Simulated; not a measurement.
# F2GeH4Si: single point in a Gaussian basis

Wanted for F2GeH4Si: a single point in a Gaussian basis. SMILES: [F][GeH]([F])[SiH3].

All numbers are computed with an electronic-structure code, driven from Python. Level of theory: B3LYP/def2-SVPD.

## 1. The structure

Bond lengths: F1–Ge2 1.803 Å, Ge2–F3 1.750 Å, Ge2–Si4 2.236 Å, Ge2–H5 1.568 Å, Si4–H6 1.489 Å, Si4–H7 1.472 Å, Si4–H8 1.486 Å. Angles: F1–Ge2–F3 110.5°, F1–Ge2–Si4 111.1°, F1–Ge2–H5 108.2°, F3–Ge2–Si4 108.2°, F3–Ge2–H5 109.7°, Si4–Ge2–H5 109.2°, Ge2–Si4–H6 111.9°, Ge2–Si4–H7 111.8°, Ge2–Si4–H8 110.5°, H6–Si4–H7 107.5°, H6–Si4–H8 107.3°, H7–Si4–H8 107.7°.

The script holds or builds the structure itself.

## 2. Script

run_energy.py reads:

```python
"""Electronic structure of the F2GeH4Si molecule."""

import argparse

import dft as az

parser = argparse.ArgumentParser(description="Electronic structure of the F2GeH4Si molecule.")
parser.add_argument("--basis-set", default="def2-SVPD", help="basis")
parser.add_argument("--xc", required=True, help="exchange-correlation functional")
args = parser.parse_args()

geometry_ang = [
    ("F", (1.592, -1.0172, 1.5247)),
    ("Ge", (1.112, -0.0011, 0.1151)),
    ("F", (1.6137, 1.6576, 0.3565)),
    ("Si", (-1.105, -0.0237, -0.1775)),
    ("H", (1.8062, -0.5816, -1.1653)),
    ("H", (-1.6234, -1.4041, -0.3879)),
    ("H", (-1.5102, 0.7838, -1.3397)),
    ("H", (-1.7932, 0.5293, 1.0183)),
]
molecule = az.Crystal.molecule()
for symbol, xyz in geometry_ang:
    molecule = molecule.atom(symbol, xyz)

base = molecule.calculation()
base = base.basis(gaussian=args.basis_set)
base = base.functional(args.xc)
done = base.run(threads=1)
rep = done.report

print("reference energy %16.6f eV" % rep["reference_energy_ev"])
print("total energy     %16.6f eV" % rep["free_energy_ev"])
print("occupied orbitals outside the frozen core (up, down):", rep["n_occupied"], " frozen:", rep["n_frozen"], " virtual:", rep["n_virtual"])

field = rep["mean_field"]
print("<S^2> =", round(abs(field["state"]["spin_squared"]), 4), " all-electron relativity setting:", field["relativity"])
print("passes:", field["passes"])
if "symmetry" in field:
    print("occupied orbitals by irrep:", field["symmetry"]["occupied"])
```

## 3. The run

Started as:

```bash
python run_energy.py --xc B3LYP
```

What it wrote:

```text
reference energy    -69884.861459 eV
total energy        -69884.861459 eV
occupied orbitals outside the frozen core (up, down): [34, 34]  frozen: 0  virtual: [106, 106]
<S^2> = 0.0  all-electron relativity setting: none
passes: {'evaluations': 14, 'products': 14}
occupied orbitals by irrep: [{'A': 34}, {'A': 34}]
```

Run time: 3.2 s. Hardware: 1 thread of Intel Xeon 6975P-C (Granite Rapids), shared host; peak memory 0.36 GiB.

Lines on the test bed's own set-up are left out of the output.

A comment line of the script is reworded here; the code is as run.

## 4. Size and end state of the run

From the engine's report, whether the script printed it or not:

| item | value |
| --- | --- |
| SCF cycles in all | 15 |
| orbitals | 140 |
| total energy (eV) | -69884.86146 |

## 5. The same input on the command line

Run from a file, the same calculation prints its log.

input.yaml reads:

```yaml
crystal:
  periodic: [false, false, false]
  atoms:
    - { symbol: F, position_ang: [1.592, -1.0172, 1.5247] }
    - { symbol: Ge, position_ang: [1.112, -0.0011, 0.1151] }
    - { symbol: F, position_ang: [1.6137, 1.6576, 0.3565] }
    - { symbol: Si, position_ang: [-1.105, -0.0237, -0.1775] }
    - { symbol: H, position_ang: [1.8062, -0.5816, -1.1653] }
    - { symbol: H, position_ang: [-1.6234, -1.4041, -0.3879] }
    - { symbol: H, position_ang: [-1.5102, 0.7838, -1.3397] }
    - { symbol: H, position_ang: [-1.7932, 0.5293, 1.0183] }
basis:
  gaussian: { orbitals: def2-SVPD }
hamiltonian:
  xc: b3lyp
```

Started as:

```bash
dft run input.yaml --threads 1 --pin off --max-ram 4096MiB --backend cpu --events-out ev --progress --plain --runs-dir out
```

What it wrote:

```text
Warning: RAYON_NUM_THREADS=1 ignored (pool sized by the plan → 1); use --threads N
Engine: dft, x86_64-unknown-linux-gnu
Functional definition: B3LYP
  parameter a0 = 0.2
  parameter ax = 0.72
  parameter ac = 0.81
  exchange = (1 - a0 - ax)*slater_x + ax*b88_x + a0*exact_x
  correlation = (1 - ac)*vwn_rpa_c + ac*lyp_c
1297 factors; their error is unknown
mean field evaluation 1: about -69880.4846 eV, gradient 5.2e1 eV
mean field evaluation 2: about -69867.4085 eV, gradient 1.1e2 eV
mean field evaluation 4: about -69884.6258 eV, gradient 3.6e0 eV
mean field evaluation 8: about -69884.8611 eV, gradient 1.4e-1 eV
mean field -69884.86116011 eV, -2568.2212779738 hartree, gradient 2.9e-5 eV, S^2 0.000000; 0 other end points of the search recorded, 0 dependent functions left out
reference -69884.86145917 eV, -2568.2212889639 hartree; 34, 34 occupied and 106, 106 virtual orbitals, 1297 factors
Total energy: -69884.86145917 eV, -2568.2212889639 hartree
```

It took 2.9 s on 1 thread of Intel Xeon 6975P-C (Granite Rapids), shared host; peak memory 0.32 GiB.

Script and command line differ by 0.000 meV in the energy.

## 6. What came out

| quantity | value |
| --- | --- |
| total energy | -69884.8615 eV |

What this shows: The run converged in 15 cycles with 140 orbitals. The geometry is a force-field or estimated start, not a minimum of this method, and the basis set is short of its limit.
